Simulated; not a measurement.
**SbC: a trial structure relaxed**

Where does SbC go from the start given, DyNi type (Pnma, No. 62)?

Computed with an electronic-structure code (DFT PBE, scalar-relativistic, plane waves, PAW, unless a step's input says otherwise).

5 further runs of the same task are left out: 1 that didn't finish, 4 set aside as unsound or not needed.

**1. The system as given**

It takes space group Pnma (No. 62, orthorhombic). The conventional cell has a = 7.007 Å, b = 4.157 Å, c = 5.423 Å, α = 90.00°, β = 90.00°, γ = 90.00°. Sb (site symmetry m) is surrounded by 7 C at 2.82 to 2.96 Å. C (site symmetry m) is surrounded by 2 C at 2.48 Å and 7 Sb at 2.82 to 2.96 Å.

Structure file:

```cif
data_structure
_symmetry_space_group_name_H-M 'Pnma'
_symmetry_Int_Tables_number 62
_cell_length_a 7.0074
_cell_length_b 4.1566
_cell_length_c 5.4225
_cell_angle_alpha 90.000
_cell_angle_beta 90.000
_cell_angle_gamma 90.000
_cell_volume 157.94
loop_
_atom_site_label
_atom_site_type_symbol
_atom_site_symmetry_multiplicity
_atom_site_Wyckoff_symbol
_atom_site_fract_x
_atom_site_fract_y
_atom_site_fract_z
_atom_site_occupancy
Sb1 Sb 4 c 0.18100 0.25000 0.12800 1
C1 C 4 c 0.03700 0.25000 0.61500 1
```

This is candidate A: DyNi type (Pnma, No. 62).

**2. Probe: one point at the start (candidate A)**

input.yaml

```yaml
crystal:
  lattice:
    - [7.0074185122, 0.0, 0.0]
    - [0.0, 4.156605291, 0.0]
    - [0.0, 0.0, 5.4225258473]
  atoms:
    - { symbol: Sb, position: [0.181, 0.25, 0.128] }
    - { symbol: Sb, position: [0.319, 0.75, 0.628] }
    - { symbol: Sb, position: [0.681, 0.25, 0.372] }
    - { symbol: Sb, position: [0.819, 0.75, 0.872] }
    - { symbol: C, position: [0.037, 0.25, 0.615] }
    - { symbol: C, position: [0.463, 0.75, 0.115] }
    - { symbol: C, position: [0.537, 0.25, 0.885] }
    - { symbol: C, position: [0.963, 0.75, 0.385] }
basis:
  ecutwfc: 420
kpoints:
  mp_grid: { grid: [4, 4, 4] }
hamiltonian:
  xc: pbe
scf:
  occupations: { method: gaussian, width: 0.1 }
  lower_state_search: "off"
output:
  forces: true
  stress: true
  eigenvalues: true
```

The run is started by

```
$ dft run input.yaml --threads 1 --pin off --max-ram 2560MiB --backend cpu --events-out ev --progress --plain --runs-dir out
```

Standard output, shortened:

```text
Warning: RAYON_NUM_THREADS=1 ignored (pool sized by the plan → 1); use --threads N
[...]
Pseudopotentials: kind: paw
Pseudopotential: Sb, paw, valence charge 15, recommended cutoff 420 eV (normal), Sb.paw
Pseudopotential: C, paw, valence charge 4, recommended cutoff 420 eV (normal), C.paw
Functional definition: PBE
[...]
Crystal: 8 atoms, lattice volume = 157.942 Å³
Basis set: ecut = 420 eV, 3101 PW (Γ), exchange–correlation on 96×60×80 points (8 copies of the dense FFT grid, shifted against one another)
Bands: 46, of which v1, the nominal top of the filled ones, is band 38 counted from 1 (37 counted from 0)
Symmetry: 8 space group operations
Space group: Pnma (ITA 62), of the structure as read, at distance tolerance 5.4e-5 Å
[...]
Entropy (-TS):   -0.029671 eV (-3.709 meV/atom)
Fermi energy:    9.015630 eV
[...]
--- Forces (eV/Å), atoms counted from 1 ---
  atom   1  Sb     0.29328274     0.00000000     0.22884278
  atom   2  Sb    -0.29328274    -0.00000000     0.22884278
  atom   3  Sb     0.29328274     0.00000000    -0.22884278
  atom   4  Sb    -0.29328274    -0.00000000    -0.22884278
  atom   5  C      0.23924394    -0.00000000    -0.01883700
  atom   6  C     -0.23924394     0.00000000    -0.01883700
  atom   7  C      0.23924394    -0.00000000     0.01883700
  atom   8  C     -0.23924394     0.00000000     0.01883700
[...]
--- Stress (GPa, compression-positive) ---
      -11.604069       0.000000      -0.000000
        0.000000     -13.831732      -0.000000
       -0.000000      -0.000000     -14.571513
  P = ⅓ Tr σ = -13.3358 GPa (-133.358 kbar)
--- Band table (eV; the first three rows and the last of 27) ---
[...]
```

Run time: 21 s. Hardware: 1 thread of an x86-64 CPU, shared host; peak memory 0.47 GiB.

From the probe: pressure -13.3 GPa, largest force 0.37 eV/Å, gap on this mesh none (metal). With stress or forces this large, a rough relaxation on a coarse mesh goes ahead of the careful one.

(Part 1 of 4 ends here.)
